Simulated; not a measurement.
# InF (SMILES [F][In]): CAM-B3LYP/STO-3G

Aim: the electronic atomisation energy of InF at CAM-B3LYP/STO-3G, from 3 runs. 

The calculation is run with an electronic-structure code.

39 further runs of the same task are left out: 3 that didn't finish, 36 set aside as unsound or not needed.

### 1 The system as given

InF has 2 atoms, charge 0, and is taken as a singlet. As SMILES, `[F][In]`. Geometry: relaxed at PBE0-D4/def2-TZVP.

Bond lengths: F1–In2 1.994 Å.

### 2 The energy at CAM-B3LYP/STO-3G

Contents of run.yaml:

```yaml
crystal:
  periodic: [false, false, false]
  atoms:
    - {symbol: F, position_ang: [0.000000, 0.000000, 0.015910]}
    - {symbol: In, position_ang: [-0.000000, -0.000000, 2.009580]}
basis:
  gaussian:
    orbitals: STO-3G
hamiltonian:
  xc: {name: CAM-B3LYP}
accuracy: high
```

Command:

```sh
dft run run.yaml --threads 1 --pin off --max-ram 3480MiB --events-out events.jsonl --progress --plain --runs-dir runs
```

Log:

```text
Warning: RAYON_NUM_THREADS=1 ignored (pool sized by the plan → 1); use --threads N
Functional definition: CAM-B3LYP
  name "CAM-B3LYP"
  parameter alpha = 0.19
  parameter beta = 0.46
  parameter omega = 0.33/bohr
  parameter ac = 0.81
  exchange = (1 - alpha - beta)*b88_x + beta*b88_x_sr(omega) + alpha*exact_x + beta*exact_x_lr(omega)
  correlation = (1 - ac)*vwn5_c + ac*lyp_c
564 factors; integrals over basis functions are off by at most 4.7e-9 eV
117 factors; integrals over basis functions are off by at most 8.0e-10 eV
mean field evaluation 1: about -157370.4824 eV, gradient 1.9e1 eV
mean field evaluation 2: about -157344.0751 eV, gradient 1.1e2 eV
mean field evaluation 4: about -157372.8418 eV, gradient 6.5e-1 eV
mean field evaluation 8: about -157372.8338 eV, gradient 6.0e-2 eV
mean field evaluation 16: about -157372.8338 eV, gradient 6.4e-7 eV
mean field -157372.83383104 eV, -5783.3449721529 hartree, gradient 2.3e-8 eV, S^2 0.000000; 0 other end points of the search recorded, 0 dependent functions left out
reference -157372.83384179 eV, -5783.3449725478 hartree; 29, 29 occupied and 3, 3 virtual orbitals, 564 factors
Total energy: -157372.83384179 eV, -5783.3449725478 hartree
```

Wall time 1.3 s (1 thread of Arm Neoverse V2, shared host); peak memory 0.11 GiB.

### 3 The F atom, same level

Contents of in.yaml:

```yaml
basis:
  gaussian: {orbitals: STO-3G}
crystal:
  periodic: [false, false, false]
  atoms:
    - {symbol: F, position_ang: [0.000000, 0.000000, 0.000000]}
magnetization: {spin_polarized: true, initial_magnetization: 1}
hamiltonian: {xc: {name: CAM-B3LYP}}
accuracy: high
```

Run the same way, it converges to -98.23985 Eh (log not shown).

### 4 The In atom, same level

Contents of molecule.yaml:

```yaml
basis:
  gaussian: {orbitals: STO-3G}
crystal:
  periodic: [false, false, false]
  atoms:
    - {symbol: In, position_ang: [0.000000, 0.000000, 0.000000]}
magnetization: {spin_polarized: true, initial_magnetization: 1}
accuracy: high
hamiltonian: {xc: {name: CAM-B3LYP}}
```

Run the same way, it converges to -5684.89420 Eh (log not shown).

### 5 Results

Level: CAM-B3LYP/STO-3G.

```
                     quantity           value
       molecule: total energy  -5783.34497 Eh
         F atom: total energy    -98.23985 Eh
                 F atom: ⟨S²⟩           0.750
        In atom: total energy  -5684.89420 Eh
                In atom: ⟨S²⟩           0.750
electronic atomisation energy        5.739 eV
```

In words: Taking the molecule apart into free atoms costs 5.74 eV (132 kcal/mol), before zero-point energy and without spin-orbit coupling. In a minimal basis such a difference can be off by several eV, whatever the method. Relativity is left out (molecule) although the molecule holds a heavy atom. Relativity is left out (In atom) although the molecule holds a heavy atom.
